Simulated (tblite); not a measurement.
# Al2GaSb3 with GFN2-xTB from a Python script

These are simulated results from tblite 0.8.0, not measurements. The cell was built from a prototype and was relaxed with r2SCAN in plane waves (unnamed code). It may be hypothetical. All runs are without spin polarisation.

Space group P3m1 (No. 156), trigonal; conventional cell a = 4.361 Å, c = 10.661 Å, 29.26 Å³ an atom. Al has 4 Sb at 2.67 Å; Al has 4 Sb at 2.67–2.68 Å; Ga has 4 Sb at 2.66–2.67 Å; Sb has 4 Al at 2.67–2.68 Å; Sb has 1 Ga at 2.66 Å and 3 Al at 2.67 Å; Sb has 3 Ga at 2.67 Å and 1 Al at 2.67 Å.

tblite solves periodic systems at the zone centre alone, so the script builds a cluster of 3×3×1 conventional cells (54 atoms), which folds in a coarse mesh of k points.

The script, run.py:

```python
import json
from ase import Atoms
from ase.build import make_supercell
from ase.units import Bohr, GPa, Hartree
from tblite.interface import Calculator

atoms = Atoms(['Al', 'Al', 'Ga', 'Sb', 'Sb', 'Sb'],
              cell=[[4.36094624, 0.0, 0.0], [-2.18047312, 3.77669023, 0.0], [0.0, 0.0, 10.66090278]],
              scaled_positions=[[0.0, 0.0, 0.000372319], [0.666666667, 0.333333333, 0.665669884], [0.333333333, 0.666666667, 0.333543661], [0.666666667, 0.333333333, 0.916723174], [0.333333333, 0.666666667, 0.58271112], [0.0, 0.0, 0.250979843]],
              pbc=True)
cluster = make_supercell(atoms, [[3, 0, 0], [0, 3, 0], [0, 0, 1]])
calc = Calculator('GFN2-xTB', cluster.numbers, cluster.positions / Bohr, lattice=cluster.cell[:] / Bohr, periodic=cluster.pbc)
calc.set('temperature', 0.02 / Hartree)
calc.set('max-iter', 150)
res = calc.singlepoint()
levels = res.get('orbital-energies') * Hartree
nv = round(res.get('orbital-occupations').sum() / 2)
cells = len(cluster) // len(atoms)
out = {'energy_per_cell': res.get('energy') * Hartree / cells, 'homo': levels[nv - 1], 'lumo': levels[nv],
       'stress': (-res.get('virial') * Hartree / cluster.get_volume() / GPa).tolist(), 'charges': res.get('charges')[:len(atoms)].tolist(), 'electrons': 2 * nv / cells}
json.dump(out, open('results.json', 'w'))
for key, value in out.items():
    print(key, value)
```

Command: `python run.py`. It took 26 s on 1 thread of Intel(R) Xeon(R) 6975P-C (Granite Rapids) (shared host), peak memory 0.12 GiB.

Output:

```
------------------------------------------------------------
  cycle        total energy    energy error   density error
------------------------------------------------------------
      1     -89.99898178079  -9.0398013E+01   3.9435955E-01
      2     -90.08559905811  -8.6617277E-02   5.0336762E-01
      3     -89.89414293468   1.9145612E-01   5.1670871E-01
      4     -86.62706250499   3.2670804E+00   8.9017346E-01
      5     -82.09156726374   4.5354952E+00   1.1193842E+00
      6     -82.05835291259   3.3214351E-02   1.1213096E+00
      7     -82.75027690430  -6.9192399E-01   1.0961221E+00
      8     -84.94733244164  -2.1970555E+00   9.0424341E-01
      9     -87.68837267450  -2.7410402E+00   6.6251479E-01
     10     -87.79207995245  -1.0370728E-01   7.2470904E-01
     11     -87.82417239919  -3.2092447E-02   7.2687299E-01
     12     -87.06900551490   7.5516688E-01   7.9599831E-01
     13     -86.04827305012   1.0207325E+00   8.5302009E-01
     14     -86.75370065837  -7.0542761E-01   7.7213966E-01
     15     -89.32077145295  -2.5670708E+00   4.0811406E-01
     16     -89.23981903240   8.0952421E-02   4.2517194E-01
     17     -89.51919254570  -2.7937351E-01   3.3574887E-01
     18     -89.80956301064  -2.9037046E-01   2.7654071E-01
     19     -89.90923575801  -9.9672747E-02   2.8173439E-01
     20     -90.00188067056  -9.2644913E-02   2.5205030E-01
     21     -90.22115271496  -2.1927204E-01   2.7360278E-01
     22     -90.17161085019   4.9541865E-02   3.0119402E-01
     23     -90.31426195842  -1.4265111E-01   2.7658764E-01
     24     -90.29594685050   1.8315108E-02   2.7738497E-01
     25     -90.35588442902  -5.9937579E-02   2.7576788E-01
     26     -90.35515222763   7.3220139E-04   2.7599424E-01
     27     -90.38792951838  -3.2777291E-02   2.8294396E-01
     28     -90.39039352976  -2.4640114E-03   2.0833786E-01
     29     -90.43690502520  -4.6511495E-02   1.9428850E-01
     30     -90.41243158392   2.4473441E-02   1.9299363E-01
     31     -90.41680051062  -4.3689267E-03   1.7026417E-01
     32     -90.45223716018  -3.5436650E-02   1.5868712E-01
     33     -90.46714542633  -1.4908266E-02   1.5229754E-01
     34     -90.46906123544  -1.9158091E-03   1.5126863E-01
     35     -90.51016931229  -4.1108077E-02   1.2480358E-01
     36     -90.52382263587  -1.3653324E-02   1.1764720E-01
     37     -90.52548071308  -1.6580772E-03   1.1498025E-01
     38     -90.53797850289  -1.2497790E-02   1.0630641E-01
     39     -90.55068340882  -1.2704906E-02   1.0281908E-01
     40     -90.54965575780   1.0276510E-03   9.5340904E-02
     41     -90.54941483349   2.4092431E-04   9.3046339E-02
     42     -90.54943922043  -2.4386937E-05   9.5139394E-02
     43     -90.55261891364  -3.1796932E-03   8.5610387E-02
     44     -90.55431972392  -1.7008103E-03   8.0817221E-02
     45     -90.55460180579  -2.8208187E-04   7.9780694E-02
     46     -90.55254586530   2.0559405E-03   8.4621675E-02
     47     -90.55338681670  -8.4095140E-04   7.9868697E-02
     48     -90.55712604293  -3.7392262E-03   7.0196095E-02
     49     -90.55976607920  -2.6400363E-03   6.5211114E-02
     50     -90.56119548570  -1.4294065E-03   6.2418504E-02
[... 5 lines left out ...]
     56     -90.56974763958  -2.0995441E-03   3.1300720E-02
     57     -90.57108798347  -1.3403439E-03   2.4374768E-02
     58     -90.57220280657  -1.1148231E-03   1.8517818E-02
     59     -90.57231325232  -1.1044575E-04   1.8920679E-02
     60     -90.57249499362  -1.8174130E-04   1.6746922E-02
     61     -90.57279733802  -3.0234440E-04   1.5823959E-02
     62     -90.57291804134  -1.2070332E-04   2.0136681E-02
     63     -90.57297629651  -5.8255167E-05   2.2951826E-02
     64     -90.57299148943  -1.5192921E-05   2.2814399E-02
     65     -90.57276271522   2.2877421E-04   2.5665536E-02
     66     -90.57299658286  -2.3386764E-04   2.6254237E-02
     67     -90.57320764348  -2.1106062E-04   2.5067891E-02
     68     -90.57325036812  -4.2724637E-05   2.4369806E-02
     69     -90.57325076549  -3.9737323E-07   2.4354986E-02
     70     -90.57325837892  -7.6134261E-06   2.4090743E-02
     71     -90.57344900449  -1.9062557E-04   1.9251251E-02
     72     -90.57364113911  -1.9213463E-04   1.5365461E-02
     73     -90.57360710621   3.4032907E-05   1.5550205E-02
     74     -90.57365322328  -4.6117073E-05   1.3212886E-02
     75     -90.57380637365  -1.5315037E-04   1.0650109E-02
     76     -90.57383307181  -2.6698161E-05   1.0410016E-02
     77     -90.57382602141   7.0504017E-06   1.0418186E-02
     78     -90.57382941308  -3.3916765E-06   9.8486114E-03
     79     -90.57388618767  -5.6774591E-05   9.5641730E-03
     80     -90.57388704910  -8.6142211E-07   9.5629560E-03
     81     -90.57387634161   1.0707489E-05   9.9521236E-03
     82     -90.57391149061  -3.5149005E-05   1.1148377E-02
     83     -90.57392671988  -1.5229272E-05   1.1056492E-02
     84     -90.57393375440  -7.0345165E-06   1.0663815E-02
     85     -90.57392278724   1.0967163E-05   1.1887609E-02
     86     -90.57392479140  -2.0041653E-06   1.1123906E-02
     87     -90.57396176753  -3.6976124E-05   8.1675380E-03
     88     -90.57397849306  -1.6725535E-05   7.6397074E-03
     89     -90.57397556451   2.9285563E-06   7.5636781E-03
     90     -90.57398032372  -4.7592120E-06   6.5787006E-03
     91     -90.57400634821  -2.6024495E-05   7.0350314E-03
     92     -90.57402525785  -1.8909638E-05   6.2807813E-03
     93     -90.57402405113   1.2067240E-06   6.3357369E-03
     94     -90.57402520721  -1.1560818E-06   6.3872220E-03
     95     -90.57405737325  -3.2166041E-05   4.7819805E-03
     96     -90.57407925585  -2.1882599E-05   3.2184231E-03
     97     -90.57407923737   1.8475362E-08   3.2227373E-03
     98     -90.57408111989  -1.8825153E-06   3.3270440E-03
     99     -90.57408466667  -3.5467841E-06   2.6768231E-03
    100     -90.57408880613  -4.1394613E-06   1.5341981E-03
    101     -90.57409122406  -2.4179268E-06   1.1465049E-03
    102     -90.57408933617   1.8878916E-06   7.2944099E-04
    103     -90.57409254114  -3.2049737E-06   8.2680197E-04
    104     -90.57409482810  -2.2869600E-06   6.4338741E-04
    105     -90.57409599370  -1.1655957E-06   5.1230320E-04
    106     -90.57409599627  -2.5756037E-09   5.1206506E-04
    107     -90.57409632734  -3.3106380E-07   4.7484818E-04
    108     -90.57409715760  -8.3026045E-07   4.3158636E-04
    109     -90.57409730222  -1.4462684E-07   3.4047421E-04
    110     -90.57409721627   8.5955847E-08   3.8992114E-04
    111     -90.57409747022  -2.5395444E-07   2.7192928E-04
    112     -90.57409752318  -5.2957461E-08   2.4832111E-04
    113     -90.57409758368  -6.0497726E-08   2.2526164E-04
    114     -90.57409757508   8.5960892E-09   2.3754639E-04
    115     -90.57409751890   5.6179147E-08   2.0777477E-04
    116     -90.57409760699  -8.8090630E-08   1.9406485E-04
    117     -90.57409759690   1.0096045E-08   1.9554119E-04
    118     -90.57409759420   2.6947191E-09   2.1299617E-04
    119     -90.57409758221   1.1991020E-08   2.4533856E-04
    120     -90.57409761633  -3.4117505E-08   2.2991166E-04
    121     -90.57409756250   5.3828600E-08   3.0510467E-04
    122     -90.57409761004  -4.7539672E-08   2.5811435E-04
    123     -90.57409765843  -4.8394085E-08   1.6918180E-04
    124     -90.57409766048  -2.0460931E-09   1.6630159E-04
    125     -90.57409766264  -2.1622100E-09   1.4661813E-04
    126     -90.57409767995  -1.7309475E-08   1.6741040E-04
    127     -90.57409773106  -5.1105957E-08   1.4221861E-04
    128     -90.57409773143  -3.7370285E-10   1.2276076E-04
    129     -90.57409773680  -5.3697988E-09   1.1218065E-04
    130     -90.57409774407  -7.2707991E-09   7.4556360E-05
    131     -90.57409774741  -3.3366661E-09   7.2249429E-05
    132     -90.57409774722   1.9048230E-10   7.3409310E-05
    133     -90.57409774969  -2.4713813E-09   7.8565343E-05
    134     -90.57409774541   4.2780357E-09   7.6105738E-05
    135     -90.57409774117   4.2422243E-09   6.8449877E-05
    136     -90.57409774297  -1.8001316E-09   6.7911947E-05
    137     -90.57409773691   6.0624075E-09   7.6210115E-05
    138     -90.57409774734  -1.0438342E-08   8.0245746E-05
    139     -90.57409774828  -9.3909591E-10   7.9237357E-05
    140     -90.57409775249  -4.2039119E-09   8.9767617E-05
    141     -90.57409776138  -8.8925844E-09   9.9740428E-05
    142     -90.57409776211  -7.3123374E-10   9.6195947E-05
    143     -90.57409776339  -1.2756658E-09   9.2217299E-05
    144     -90.57409775724   6.1487526E-09   6.2900970E-05
    145     -90.57409776329  -6.0524599E-09   6.7245035E-05
    146     -90.57409776520  -1.9057182E-09   7.1119616E-05
    147     -90.57409776326   1.9392985E-09   7.1315413E-05
    148     -90.57409777041  -7.1527779E-09   8.2112207E-05
    149     -90.57409777165  -1.2405650E-09   8.4065185E-05
    150     -90.57409777155   1.0572876E-10   8.4065637E-05
------------------------------------------------------------

 total:                                  25.062 sec
tblite.exceptions.TBLiteRuntimeError: SCF not converged in 150 cycles
```

The self-consistent cycle didn't converge within its limit, so this run gives no property of the crystal.

xTB was fitted mostly to molecules, and a small cluster samples few k points, so gaps, pressures and kinks along a curve can be far from a solid's.

No spin-orbit coupling is included; it can move band edges with weight on the heavy atoms by tenths of an eV.
